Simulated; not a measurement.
# Cu(NH3)(SiH3) (CuSiNH6): geometry optimisation

Aim: relax Cu(NH3)(SiH3) (CuSiNH6) at this level.

Method: RKS SPW92 (LDA)/def2-TZVP; program: unnamed code.

## Step 1: Starting geometry

9 atoms, charge 0, spin multiplicity 1.

Atoms are counted from 1 here; the program's logs count them from 0.

Bond lengths: Cu1–N2 2.000 Å, Cu1–Si6 2.248 Å, N2–H3 1.031 Å, N2–H4 1.031 Å, N2–H5 1.031 Å, Si6–H7 1.520 Å, Si6–H8 1.520 Å, Si6–H9 1.520 Å. Angles: N2–Cu1–Si6 179.9°, Cu1–N2–H3 112.2°, Cu1–N2–H4 112.3°, Cu1–N2–H5 112.3°, H3–N2–H4 106.5°, H3–N2–H5 106.5°, H4–N2–H5 106.5°, Cu1–Si6–H7 114.9°, Cu1–Si6–H8 114.8°, Cu1–Si6–H9 114.8°, H7–Si6–H8 103.6°, H7–Si6–H9 103.6°, H8–Si6–H9 103.6°.

Coordinates:

```xyz
9

Cu    0.0011   -0.0006    0.1928
N    -0.0002   -0.0149    2.1930
H    -0.9390   -0.1911    2.5815
H     0.3186    0.8815    2.5907
H     0.6187   -0.7439    2.5789
Si    0.0006    0.0142   -2.0554
H     1.3282    0.3917   -2.6924
H    -0.9874    0.9817   -2.6870
H    -0.3406   -1.3186   -2.7020
```

## Step 2: Relaxation

input.yaml reads:

```yaml
crystal:
  periodic: [false, false, false]
  atoms:
    - { symbol: Cu, position_ang: [0.001083, -0.000623, 0.19278] }
    - { symbol: "N", position_ang: [-0.000157, -0.01493, 2.19299] }
    - { symbol: H, position_ang: [-0.939018, -0.191079, 2.581465] }
    - { symbol: H, position_ang: [0.318633, 0.881519, 2.590664] }
    - { symbol: H, position_ang: [0.618716, -0.743937, 2.578918] }
    - { symbol: Si, position_ang: [0.000553, 0.014243, -2.055438] }
    - { symbol: H, position_ang: [1.328165, 0.391672, -2.692388] }
    - { symbol: H, position_ang: [-0.987359, 0.981677, -2.686989] }
    - { symbol: H, position_ang: [-0.340605, -1.318551, -2.702002] }
basis:
  gaussian: { orbitals: def2-TZVP }
hamiltonian:
  xc: lda
output:
  forces: true
relax:
  f_tol: 0.003
  max_steps: 120
```

Command:

```console
> dft run input.yaml --threads 1 --pin off --max-ram 2560MiB --backend cpu --events-out ev --progress --plain --runs-dir out
```

Standard output, shortened:

```text
Warning: RAYON_NUM_THREADS=1 ignored (pool sized by the plan → 1); use --threads N
[...]
Functional definition: SPW92
[...]
1124 factors; their error is unknown
[...]
mean field -53988.09068236 eV, -1984.0257381344 hartree, gradient 4.1e-5 eV, S^2 0.000000; 0 other end points of the search recorded, 0 dependent functions left out
[...]
reference -53988.09073273 eV, -1984.0257399855 hartree; 28, 28 occupied and 121, 121 virtual orbitals, 1124 factors
relax step   1: F+E_penalty+E_count = -53988.09068236 eV  Δ(F+E_penalty+E_count) = +0.000e0 eV  max|allowed force component| = 1.642e-1 eV/Å  Δτ_max = 0.0000 Å  (29 SCF iters, accepted)
[...]
relax step   5: F+E_penalty+E_count = -53988.12828696 eV  Δ(F+E_penalty+E_count) = -5.467e-6 eV  max|allowed force component| = 4.432e-3 eV/Å  Δτ_max = 0.0010 Å  (23 SCF iters, accepted)
[...]
relax step   6: F+E_penalty+E_count = -53988.12828774 eV  Δ(F+E_penalty+E_count) = -7.744e-7 eV  max|allowed force component| = 8.704e-5 eV/Å  Δτ_max = 0.0009 Å  (21 SCF iters, accepted)
1124 factors; their error is unknown
[...]
mean field -53988.12828774 eV, -1984.0271201066 hartree, gradient 7.6e-6 eV, S^2 0.000000; 1 other end points of the search recorded, 0 dependent functions left out
[...]
reference -53988.12833831 eV, -1984.0271219650 hartree; 28, 28 occupied and 121, 121 virtual orbitals, 1124 factors
Total energy: -53988.12833831 eV, -1984.0271219650 hartree
Atom 0 at    -0.000005    -0.001414     0.208579 Å, force    -0.000006    -0.000002     0.000045 eV/Å
Atom 1 at    -0.000208    -0.014636     2.143524 Å, force     0.000023     0.000013    -0.000037 eV/Å
Atom 2 at    -0.944374    -0.189212     2.508604 Å, force    -0.000031     0.000083     0.000029 eV/Å
Atom 3 at     0.322793     0.886516     2.516091 Å, force     0.000083    -0.000024     0.000003 eV/Å
Atom 4 at     0.620841    -0.748722     2.504944 Å, force    -0.000067    -0.000067     0.000013 eV/Å
Atom 5 at     0.000197     0.013664    -2.001114 Å, force     0.000033     0.000018     0.000028 eV/Å
Atom 6 at     1.320764     0.390775    -2.624234 Å, force     0.000025     0.000059     0.000003 eV/Å
Atom 7 at    -0.982899     0.975099    -2.620431 Å, force    -0.000087    -0.000067    -0.000035 eV/Å
Atom 8 at    -0.337098    -1.312077    -2.635963 Å, force     0.000027    -0.000012    -0.000049 eV/Å
Dipole moment:    -0.000163    -0.010987     1.608575 e Å
```

It took 18 s on 1 thread of Arm Neoverse V2, shared host; peak memory 0.18 GiB.

Energy and force along the way:

```tsv
step	energy from step 1 (eV)	largest force component (eV/Å)
1	0.0000	0.1642
2	-0.0282	0.1955
3	-0.0375	0.0291
4	-0.0376	0.0104
5	-0.0376	0.0044
6	-0.0376	0.0001
```

Bond lengths before and after, largest changes first:

```tsv
bond	before (Å)	after (Å)	change (Å)
Cu1–N2	2.000	1.935	-0.065
Cu1–Si6	2.248	2.210	-0.039
Si6–H9	1.520	1.508	-0.012
Si6–H8	1.520	1.508	-0.012
Si6–H7	1.520	1.508	-0.012
N2–H3	1.031	1.027	-0.004
N2–H5	1.031	1.027	-0.004
N2–H4	1.031	1.027	-0.004
```

## Step 3: Outcome

| quantity | value |
| --- | --- |
| energy gained | 0.0376 eV |
| root mean square move | 0.063 Å |
| dipole moment | 7.73 D |

What this shows: Bond lengths: Cu1–N2 1.935 Å, Cu1–Si6 2.210 Å, N2–H3 1.027 Å, N2–H4 1.027 Å, N2–H5 1.027 Å, Si6–H7 1.508 Å, Si6–H8 1.508 Å, Si6–H9 1.508 Å. Angles: N2–Cu1–Si6 180.0°, Cu1–N2–H3 110.9°, Cu1–N2–H4 110.9°, Cu1–N2–H5 110.9°, H3–N2–H4 108.0°, H3–N2–H5 108.0°, H4–N2–H5 108.0°, Cu1–Si6–H7 114.5°, Cu1–Si6–H8 114.5°, Cu1–Si6–H9 114.5°, H7–Si6–H8 104.0°, H7–Si6–H9 104.0°, H8–Si6–H9 104.0°. No frequencies were computed here.
